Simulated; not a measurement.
# Zn2SnS3: properties of a relaxed candidate

The task, for Zn2SnS3: compute bands, density of states and charges.

Method: DFT PBE, scalar-relativistic, plane waves, PAW.

3 further runs of the same task are left out: 1 that didn't finish, 2 set aside as unsound or not needed.

## Step 1: The structure to begin with

The structure is hexagonal, space group P-62m (No. 189). The conventional cell has a = 6.278 Å, b = 6.278 Å, c = 3.400 Å, α = 90.00°, β = 90.00°, γ = 120.00°. Zn (site symmetry -6) has 6 S at 2.64 Å as nearest neighbours. Sn (site symmetry -62m) is surrounded by 6 S at 2.82 Å. Around S (site symmetry m2m) lie 4 Zn at 2.64 Å and 2 Sn at 2.82 Å.

As a file:

```
Zn Sn S
1.0
     6.27848    0.00000    0.00000
    -3.13924    5.43732    0.00000
     0.00000    0.00000    3.40001
Zn Sn S
2 1 3
Direct
  0.66667 0.33333 0.00000
  0.33333 0.66667 0.00000
  0.00000 0.00000 0.00000
  0.00000 0.35831 0.50000
  0.64169 0.64169 0.50000
  0.35831 0.00000 0.50000
```

It is the end of an earlier relaxation with the same method, from a generated guess; it is a trial structure. At a tolerance of 0.05 Å it has space group P-62m (No. 189); it has 19.34 Å³/atom, an uncorrected energy of -0.25 eV/atom over the elements.

## Step 2: Electronic structure at the relaxed geometry

Contents of input.yaml:

```yaml
crystal:
  lattice:
    - [6.2784758081, 0.0, 0.0]
    - [-3.139237904, 5.4373195469, 0.0]
    - [0.0, 0.0, 3.4000063706]
  atoms:
    - { symbol: Zn, position: [0.6666666667, 0.3333333333, 0.0] }
    - { symbol: Zn, position: [0.3333333333, 0.6666666667, 0.0] }
    - { symbol: Sn, position: [0.0, 0.0, 0.0] }
    - { symbol: S, position: [0.0, 0.358310216, 0.5] }
    - { symbol: S, position: [0.641689784, 0.641689784, 0.5] }
    - { symbol: S, position: [0.358310216, 0.0, 0.5] }
basis:
  ecutwfc: 420
kpoints:
  mp_grid: { grid: [6, 6, 12] }
  band_path:
    path:
      - [[0.0, 0.0, 0.0], [0.5, 0.0, 0.0], [0.33333333, 0.33333333, 0.0], [0.0, 0.0, 0.0], [0.0, 0.0, 0.5], [0.5, 0.0, 0.5], [0.33333333, 0.33333333, 0.5], [0.0, 0.0, 0.5]]
      - [[0.5, 0.0, 0.5], [0.5, 0.0, 0.0]]
      - [[0.33333333, 0.33333333, 0.5], [0.33333333, 0.33333333, 0.0]]
    npoints: 14
hamiltonian:
  xc: pbe
scf:
  occupations: { method: gaussian, width: 0.1 }
  n_extra_bands: 15
output:
  forces: true
  stress: true
  eigenvalues: true
  populations: true
  dos: { projected: true, de: 0.02, nscf_kmesh: { grid: [8, 8, 15] } }
  bader: true
  write_density: true
  write_potential: true
  elf: true
  volumetric_format: npy
```

Started as:

```bash
$ dft run input.yaml --threads 1 --pin off --max-ram 2560MiB --backend cpu --events-out ev --progress --plain --runs-dir out
```

Standard output:

```text
Warning: RAYON_NUM_THREADS=1 ignored (pool sized by the plan → 1); use --threads N
scf.n_extra_bands = 15 over 28 filled bands (N_el = 56.0): the run solves 43 bands
Engine: dft, x86_64-unknown-linux-gnu
Pseudopotentials: kind: paw
Pseudopotential: Zn, paw, valence charge 12, recommended cutoff 420 eV (normal), Zn.paw
Pseudopotential: Sn, paw, valence charge 14, recommended cutoff 420 eV (normal), Sn.paw
Pseudopotential: S, paw, valence charge 6, recommended cutoff 420 eV (normal), S.paw
Functional definition: PBE
  parameter kappa = 0.804
  parameter beta = 0.06672455060314922
  exchange = pbe_x(kappa = kappa, mu = beta*pi^2/3)
  correlation = pbe_c(beta = beta)
Crystal: 6 atoms, lattice volume = 116.070 Å³
Basis set: ecut = 420 eV, 2243 PW (Γ), exchange–correlation on 90×90×48 points (8 copies of the dense FFT grid, shifted against one another)
Bands: 43, of which v1, the nominal top of the filled ones, is band 28 counted from 1 (27 counted from 0)
Symmetry: 12 space group operations
Space group: P-62m (ITA 189), of the structure as read, at distance tolerance 4.9e-5 Å
k-points: 49 of 432 (time reversal used)
Non-local potential: Zn, projectors of the file, l = 0: 2, l = 1: 2, l = 2: 3, l = 3: 1
Non-local potential: Sn, projectors of the file, l = 0: 2, l = 1: 2, l = 2: 2, l = 3: 2
Non-local potential: S, projectors of the file, l = 0: 2, l = 1: 2, l = 2: 2
PAW form: soft (Blöchl's): semilocal exchange-correlation on the pseudo side does not see the compensation charge
PAW one-centre angular grid: Zn, 590 points (default); XC on 64 Gauss nodes
PAW one-centre angular grid: Sn, 590 points (default); XC on 64 Gauss nodes
PAW one-centre angular grid: S, 110 points (default); XC on 64 Gauss nodes
Initial density: superposition of atomic densities (neutral atoms: chi_scale 0, normalization atom), corrected by the library's trained network
Initial wavefunctions: pseudopotential atomic-orbital guess
Functional: x = pbe(κ = 0.804, μ = 0.2195149727645171), c = pbe(β = 0.06672455060314922)
SCF iter   1: F=—  HF=-15369.986680 eV  |F-HF|=—  |Δ(HF+E_count)|=         —  Δρ=3.40e-3  dr2=1.45e-2  ethr=1.77e-3  ⟨swp⟩=6.9  Hψ=10418  notcnv=0  defer=123
preconditioner: auto → Resta (q_TF=auto, 2.416 Å⁻¹)  ε∞=4.0  [insulator: Δε(μ)=0.126 eV  Ē_g=14.883 eV  σ=0.100 eV  W_gap=0.51  n_scr=32 (ndim 8)  ℏωp=25.8 eV  f_vac=0.000  D(μ)=1.89/eV (n_scr^D=6)  ε∞_Penn≈4.0]
SCF iter   2: F=—  HF=-15369.984440 eV  |F-HF|=—  |Δ(HF+E_count)|=   2.24e-3  Δρ=2.05e-3  dr2=6.04e-3  ethr=2.58e-5  ⟨swp⟩=1.5  Hψ=2571  notcnv=0  defer=149
preconditioner: auto → Kerker (q_TF=auto, 2.416 Å⁻¹)  [metal: Δε(μ)=0.125 eV  Ē_g=14.884 eV  σ=0.100 eV  W_gap=0.48  n_scr=32 (ndim 8)  ℏωp=25.8 eV  f_vac=0.000  D(μ)=1.83/eV (n_scr^D=6)]
SCF iter   3: F=—  HF=-15369.983800 eV  |F-HF|=—  |Δ(HF+E_count)|=   6.40e-4  Δρ=6.10e-4  dr2=3.91e-4  ethr=1.08e-5  ⟨swp⟩=2.0  Hψ=3035  notcnv=0  defer=149
SCF iter   4: F=—  HF=-15369.983570 eV  |F-HF|=—  |Δ(HF+E_count)|=   2.30e-4  Δρ=2.56e-4  dr2=8.11e-5  ethr=6.98e-7  ⟨swp⟩=2.0  Hψ=2940  notcnv=0  defer=149
SCF iter   5: F=—  HF=-15369.983678 eV  |F-HF|=—  |Δ(HF+E_count)|=   1.07e-4  Δρ=1.78e-4  dr2=2.80e-5  ethr=1.45e-7  ⟨swp⟩=2.0  Hψ=3035  notcnv=0  defer=149
SCF iter   6: F=—  HF=-15369.983660 eV  |F-HF|=—  |Δ(HF+E_count)|=   1.78e-5  Δρ=5.42e-5  dr2=4.24e-6  ethr=5.00e-8  ⟨swp⟩=2.0  Hψ=2537  notcnv=0  defer=149
SCF iter   7: F=—  HF=-15369.983659 eV  |F-HF|=—  |Δ(HF+E_count)|=   7.23e-7  Δρ=1.05e-5  dr2=2.65e-7  ethr=7.57e-9  ⟨swp⟩=2.0  Hψ=3024  notcnv=0  defer=149
SCF iter   8: F=-15369.983659 eV  HF=-15369.983659 eV  |F-HF|=5.51e-10  |Δ(HF+E_count)|=   3.93e-8  Δρ=2.99e-6  dr2=1.14e-8  ethr=1.79e-10  ⟨swp⟩=15.1  Hψ=15258  notcnv=0
SCF 1 converged in 8 iterations: F = -15369.983659 eV  dr2 = 1.14e-8
NSCF: frozen V_eff on 129 k-points
NSCF: frozen V_eff on 80 k-points
SCF converged after 8 iterations
Free energy (F): -15369.983659 eV
Harris-Foulkes:  -15369.983659 eV  (|F-HF|=5.51e-10)
Internal energy: -15369.974933 eV  (E = F + TS)
E sigma→0 (E₀):  -15369.979296 eV
Entropy (-TS):   -0.008726 eV (-1.454 meV/atom)
Fermi energy:    8.706688 eV
--- Per-component energies (eV) ---
  E_band       = -18.150827
  E_kinetic    = 765.438771
  E_local      = -4755.947959  (includes V_loc(G=0)·N_el)
  E_nonlocal   = 1285.885696
  E_hartree    = 2157.254741
  E_xc         = -946.520323
  E_vxc        = -459.777060  (∫ρ·V_xc dr)
  E_paw        = -9595.249119  (= ΣΔE_a)
  E_vpaw       = -1168.258999  (= ΣTr[D̂ρ^β])
  E_aug_tail   = -0.000702  (compensation charges beyond the density's cutoff)
  E_ewald      = -4280.836038
  E_smearing   = -0.008726  (= −TS)
  E_closure    = -0.000000  (closes the sum)
  Σ components = -15369.983659   (vs F -15369.983659, Δ=0.00e0)
--- Forces (eV/Å), atoms counted from 1 ---
  atom   1  Zn    -0.00000000    -0.00000000    -0.00000000
  atom   2  Zn     0.00000000     0.00000000    -0.00000000
  atom   3  Sn    -0.00000000    -0.00000000    -0.00000000
  atom   4  S     -0.00152968     0.00264948     0.00000000
  atom   5  S     -0.00152968    -0.00264948    -0.00000000
  atom   6  S      0.00305935    -0.00000000    -0.00000000
  max |Σ_I F_I| component: 6.03e-17 eV/Å
--- Stress (GPa, compression-positive) ---
        0.025791       0.000000       0.000000
        0.000000       0.025791      -0.000000
        0.000000      -0.000000       0.009124
  P = ⅓ Tr σ = 0.0202 GPa (0.202 kbar)
--- Band table (eV; the first three rows and the last of 49) ---
  k-point 0: bands = ["-13.0763", "-13.0262", "-13.0262", "-12.9805", "-12.9805", "-5.6097", "-4.1067", "-4.1067", "0.7418", "1.3628", "1.6820", "1.6820", "1.7165", "1.7165", "1.8291", "1.8396", "1.8396", "1.8736", "1.8736", "2.8388", "3.6311", "3.6311", "6.4176", "6.9088", "7.2196", "7.2196", "7.9275", "7.9275", "11.5251", "12.2608", "12.2608", "13.6216", "13.6589", "13.6589", "13.7235", "14.2039", "15.0441", "15.0441", "15.3013", "18.1081", "18.1081", "18.2878", "18.3289"]
  k-point 1: bands = ["-13.0672", "-13.0257", "-13.0257", "-12.9844", "-12.9844", "-5.5484", "-4.0647", "-4.0647", "0.8045", "1.4115", "1.6813", "1.6813", "1.6913", "1.6913", "1.8143", "1.8143", "1.8450", "1.8920", "1.8920", "2.8753", "3.7397", "3.7397", "5.4469", "7.2471", "7.2471", "7.5196", "7.5196", "7.7003", "11.1964", "12.3672", "12.3672", "12.8485", "13.3971", "13.9426", "13.9426", "14.7091", "14.8294", "14.8294", "15.6753", "17.5094", "17.5094", "18.3084", "18.7222"]
  k-point 2: bands = ["-13.0425", "-13.0243", "-13.0243", "-12.9951", "-12.9951", "-5.3708", "-3.9459", "-3.9459", "0.9678", "1.5418", "1.6173", "1.6173", "1.7030", "1.7030", "1.7570", "1.7570", "1.8965", "1.9237", "1.9237", "2.9947", "4.0438", "4.0438", "4.2729", "6.5837", "6.5837", "7.3924", "7.3924", "8.2931", "10.3633", "11.4839", "12.0472", "12.0472", "13.3809", "14.4749", "14.4749", "14.9662", "14.9662", "15.3612", "16.0916", "17.2750", "17.2750", "18.2356", "18.9866"]
  k-point 48: bands = ["-13.0406", "-13.0406", "-13.0167", "-13.0167", "-12.9405", "-3.7595", "-3.7595", "-3.7333", "1.0089", "1.5273", "1.5273", "1.5879", "1.6965", "1.6965", "1.8102", "1.8462", "1.8992", "1.8992", "1.9439", "2.8241", "2.8241", "4.3093", "4.8491", "4.8491", "6.4501", "7.3352", "7.3352", "7.6646", "8.5403", "8.5403", "11.3642", "12.1923", "12.1923", "13.7013", "13.7074", "13.7074", "14.3966", "14.5928", "14.5928", "18.3012", "18.3012", "18.3038", "20.3968"]
--- Löwdin populations: 6 sites ---
  site symbol       q [e]
     0     Zn     10.8598
     1     Zn     10.8598
     2     Sn     13.5672
     3      S      6.7402
     4      S      6.7402
     5      S      6.7402
  spilling = 0.008799 (of n_electrons = 56.000000)
--- Bader charges: 6 sites ---
  site symbol  charge [e]  shift [e]
     0     Zn      0.8282     0.0029
     1     Zn      0.8282     0.0029
     2     Sn      1.0761     0.0001
     3      S     -0.9109     0.0019
     4      S     -0.9109     0.0019
     5      S     -0.9109     0.0019
  estimated error of the sums over rays = 4.3e-4 e
```

Run time: 2.3 min. Hardware: 1 thread of Intel Xeon at 2.70GHz, shared host; peak memory 0.67 GiB.

By site:

```
atom  Löwdin electrons  Bader charge (e)  Bader volume (Å³)
 Zn1             10.86             +0.83               13.5
 Zn2             10.86             +0.83               13.5
 Sn3             13.57             +1.08               20.2
  S4              6.74             -0.91               22.9
  S5              6.74             -0.91               22.9
  S6              6.74             -0.91               22.9
```

The Löwdin counts miss 0.49 of the 56 electrons, which the atomic orbitals do not span, so they are no charges.

From bands.tsv, the levels nearest the Fermi level at the path's corners, in eV from the Fermi level:

```
point  band 25  band 26  band 27  band 28  band 29  band 30  band 31  band 32
    Γ    -1.49    -1.49    -0.78    -0.78     2.82     3.55     3.55     4.92
    M    -1.58    -1.49    -0.96    -0.33     1.36     1.48     3.41     4.06
    K    -1.39    -1.39    -1.28    -0.61     0.98     0.98     3.81     3.81
    Γ    -1.49    -1.49    -0.78    -0.78     2.82     3.55     3.55     4.92
    A    -2.85    -2.85    -1.17    -0.78    -0.78     0.11     0.11     2.50
    L    -3.02    -1.79    -1.38    -1.21    -0.21     1.00     2.57     2.78
    H    -2.26    -1.37    -1.37    -1.04    -0.17    -0.17     2.66     3.49
    A    -2.85    -2.85    -1.17    -0.78    -0.78     0.11     0.11     2.50
    L    -3.02    -1.79    -1.38    -1.21    -0.21     1.00     2.57     2.78
    M    -1.58    -1.49    -0.96    -0.33     1.36     1.48     3.41     4.06
    H    -2.26    -1.37    -1.37    -1.04    -0.17    -0.17     2.66     3.49
    K    -1.39    -1.39    -1.28    -0.61     0.98     0.98     3.81     3.81
```

States per cell in windows of 1 eV, from dos.tsv and pdos.tsv (zero at the Fermi level):

```csv
from,to,total,Zn 4s,Zn 3d,Sn 5p,S 3p
-8,-7,9.10,0.13,6.97,0.07,1.11
-7,-6,12.80,0.03,11.95,0.05,0.35
-6,-5,2.88,0.55,0.42,0.22,1.51
-5,-4,2.95,0.21,0.17,0.30,2.03
-4,-3,3.05,0.11,0.10,0.29,2.31
-3,-2,3.90,0.08,0.11,0.20,3.15
-2,-1,3.76,0.09,0.10,0.12,3.22
-1,0,1.51,0.27,0.02,0.10,0.82
0,1,0.97,0.22,0.01,0.14,0.39
1,2,1.82,0.48,0.01,0.56,0.38
2,3,3.23,0.62,0.01,1.07,0.82
3,4,2.99,0.45,0.01,1.12,0.76
4,5,1.68,0.15,0.00,0.31,0.21
5,6,3.32,0.03,0.00,0.39,0.15
```

Below -8 eV lie 16 or so more states.

Density in a lattice plane of the grid's cell (edges 6.28 and 6.28 Å, at 0.000 of the third edge), which holds Zn and Sn.

Values in e/Å³, 12 rows by 12 columns:
```
 5.01  0.87  0.16  0.10  0.11  0.13  0.09  0.05  0.05  0.13  0.77  4.59
 0.43  0.14  0.08  0.12  0.27  0.44  0.23  0.09  0.08  0.15  0.42  0.77
 0.07  0.05  0.09  0.41  3.59  3.57  0.41  0.12  0.10  0.13  0.15  0.13
 0.04  0.05  0.24  3.60 38.50  4.25  0.24  0.12  0.11  0.10  0.08  0.05
 0.04  0.09  0.44  3.56  4.26  0.47  0.13  0.11  0.12  0.12  0.09  0.05
 0.08  0.12  0.25  0.41  0.22  0.09  0.08  0.13  0.24  0.41  0.23  0.09
 0.10  0.12  0.12  0.09  0.06  0.05  0.09  0.47  4.25  3.57  0.44  0.13
 0.11  0.10  0.08  0.05  0.04  0.06  0.22  4.26 38.50  3.59  0.27  0.11
 0.13  0.15  0.13  0.07  0.05  0.09  0.41  3.56  3.60  0.41  0.12  0.10
 0.44  0.77  0.41  0.13  0.08  0.12  0.25  0.44  0.24  0.09  0.08  0.16
 5.00  4.59  0.77  0.15  0.10  0.12  0.12  0.09  0.05  0.05  0.14  0.87
16.53  5.00  0.44  0.13  0.11  0.10  0.08  0.04  0.04  0.07  0.43  5.01
```
Columns run along the first of these edges and rows up along the second, over one cell in 12 and 12 even steps from the bottom left corner. Atoms in the plane (fractional): Zn at (0.67, 0.33), Zn at (0.33, 0.67), Sn at (0.00, 0.00).

ELF in the same plane.

Ten even steps from ' ' (0.00) to '@' (0.36):
```
  ::##%%**==::::::::----::::......--**%%@@**..  
++%%@@##++--::::------------::..::--##%%@@##==--
@@@@##++--::------========----::::--**##%%@@@@@@
%%##==::::--======----======--::::--==**##%%%%@@
++::..::--====--..  ..--====--::::::--==++**##**
......--====::        --==----::::::::--------::
  ..::--==--        ..==----::::::::::::::::....
..::----==--      ::====----::::::--------::....
::::----==--::::--====----::::------====----::::
::------======++==----::::------======++==----::
::::--------==----::::::::--====--::::====------
::::::------::::......::--====::      --==----::
::::::::::::........::--====..        --==----::
::::--------::......::====--        ::====--::::
--==++**##**++::..::--====--..  ..--====--::::::
**##%%%%@@%%**--::::--======----======--::::--++
%%%%@@@@@@%%##==::::------========--::::--==**##
==--==##@@%%**--::::------------::::..--++##@@%%
    ..**@@##==::::::::----::::......::**%%@@##::
    ::%%%%**--::::::::::::::........++%%@@@@--  
```
Columns run along the first of these edges and rows up along the second, over one cell in 24 and 20 even steps from the bottom left corner. Atoms in the plane (fractional): Zn at (0.67, 0.33), Zn at (0.33, 0.67), Sn at (0.00, 0.00).

Both are smooth fields of the valence electrons: close to the nuclei they are not physical.

Maxima of ELF outside the ion cores: 0.88 in the shell around S, 0.8 Å from S.

## Step 3: Changing settings: xc lda, occupations.method cold, occupations.width 0.3

Contents of input.yaml:

```yaml
crystal:
  lattice:
    - [6.2784758081, 0.0, 0.0]
    - [-3.139237904, 5.4373195469, 0.0]
    - [0.0, 0.0, 3.4000063706]
  atoms:
    - { symbol: Zn, position: [0.6666666667, 0.3333333333, 0.0] }
    - { symbol: Zn, position: [0.3333333333, 0.6666666667, 0.0] }
    - { symbol: Sn, position: [0.0, 0.0, 0.0] }
    - { symbol: S, position: [0.0, 0.358310216, 0.5] }
    - { symbol: S, position: [0.641689784, 0.641689784, 0.5] }
    - { symbol: S, position: [0.358310216, 0.0, 0.5] }
basis:
  ecutwfc: 420
kpoints:
  mp_grid: { grid: [6, 6, 12] }
hamiltonian:
  xc: lda
scf:
  occupations: { method: cold, width: 0.3 }
output:
  forces: true
  eigenvalues: true
  stress: true
```

Started as:

```bash
$ dft run input.yaml --threads 1 --pin off --max-ram 2560MiB --backend cpu --events-out ev --progress --plain --runs-dir out
```

Standard output, cut to the lines that bear on the results:

```text
Warning: RAYON_NUM_THREADS=1 ignored (pool sized by the plan → 1); use --threads N
[...]
[... 4 set-up lines as earlier in the session ...]
Functional definition: SPW92
[...]
Crystal: 6 atoms, lattice volume = 116.070 Å³
Basis set: ecut = 420 eV, 2243 PW (Γ)
Bands: 34, of which v1, the nominal top of the filled ones, is band 28 counted from 1 (27 counted from 0)
[... 2 set-up lines as earlier in the session ...]
k-points: 49 of 432 (time reversal used)
[...]
SCF iter   1: F=—  HF=-14982.256189 eV  |F-HF|=—  |Δ(HF+E_count)|=         —  Δρ=9.45e-3  dr2=1.19e-1  ethr=1.77e-3  ⟨swp⟩=6.1  Hψ=7295  notcnv=0
[...]
Free energy (F): -14982.215765 eV
[...]
E sigma→0 (E₀):  -14982.215916 eV
Entropy (-TS):   0.000452 eV (0.075 meV/atom)
Fermi energy:    8.291283 eV
Step filling:    the computed levels leave a gap of 0.0010 eV = 0.0 smearing widths at the electron count; against every level under it full and every level over it empty, smearing changes F+E_penalty+E_count by -4.818 meV and its σ→0 estimate by -4.969 meV
[...]
--- Forces (eV/Å), atoms counted from 1 ---
  atom   1  Zn     0.00000000    -0.00000000    -0.00000000
  atom   2  Zn     0.00000000    -0.00000000    -0.00000000
  atom   3  Sn     0.00000000    -0.00000000    -0.00000000
  atom   4  S     -0.00374286     0.00648283     0.00000000
  atom   5  S     -0.00374286    -0.00648283    -0.00000000
  atom   6  S      0.00748573    -0.00000000    -0.00000000
[...]
--- Stress (GPa, compression-positive) ---
       -5.765936       0.000000      -0.000000
        0.000000      -5.765936      -0.000000
       -0.000000      -0.000000      -6.511769
  P = ⅓ Tr σ = -6.0145 GPa (-60.145 kbar)
--- Band table (eV; the first three rows and the last of 49) ---
[...]
```

Wall time 16 s (1 thread of Intel Xeon at 2.70GHz, shared host); peak memory 0.44 GiB.

```
    run     ending   energy change  pressure (GPa)  gap (eV)  force (eV/Å)  cycles     time
 step 2  converged               -             0.0      0.00          0.00       8  2.3 min
variant  converged  not comparable            -6.0      0.00          0.01       8     16 s
```

A change of functional puts the total energy on another scale; the pressure goes from 0.0 to -6.0 GPa. The smearing changed too.

## Step 4: Results

| quantity | value |
| --- | --- |
| gap | none (metal) |
| states at the Fermi level | 2.25 per eV per cell |
| Bader charges | Zn +0.83, Sn +1.08, S -0.91 e |

What this shows: Bands cross the Fermi level: a metal at this level of theory. Of the projected weight within 0.25 eV of the Fermi level, the largest part is S 3p (58 %) and Sn 5s (21 %). Bader charges reach 1.1 e, so charge transfer in this metal is strong.
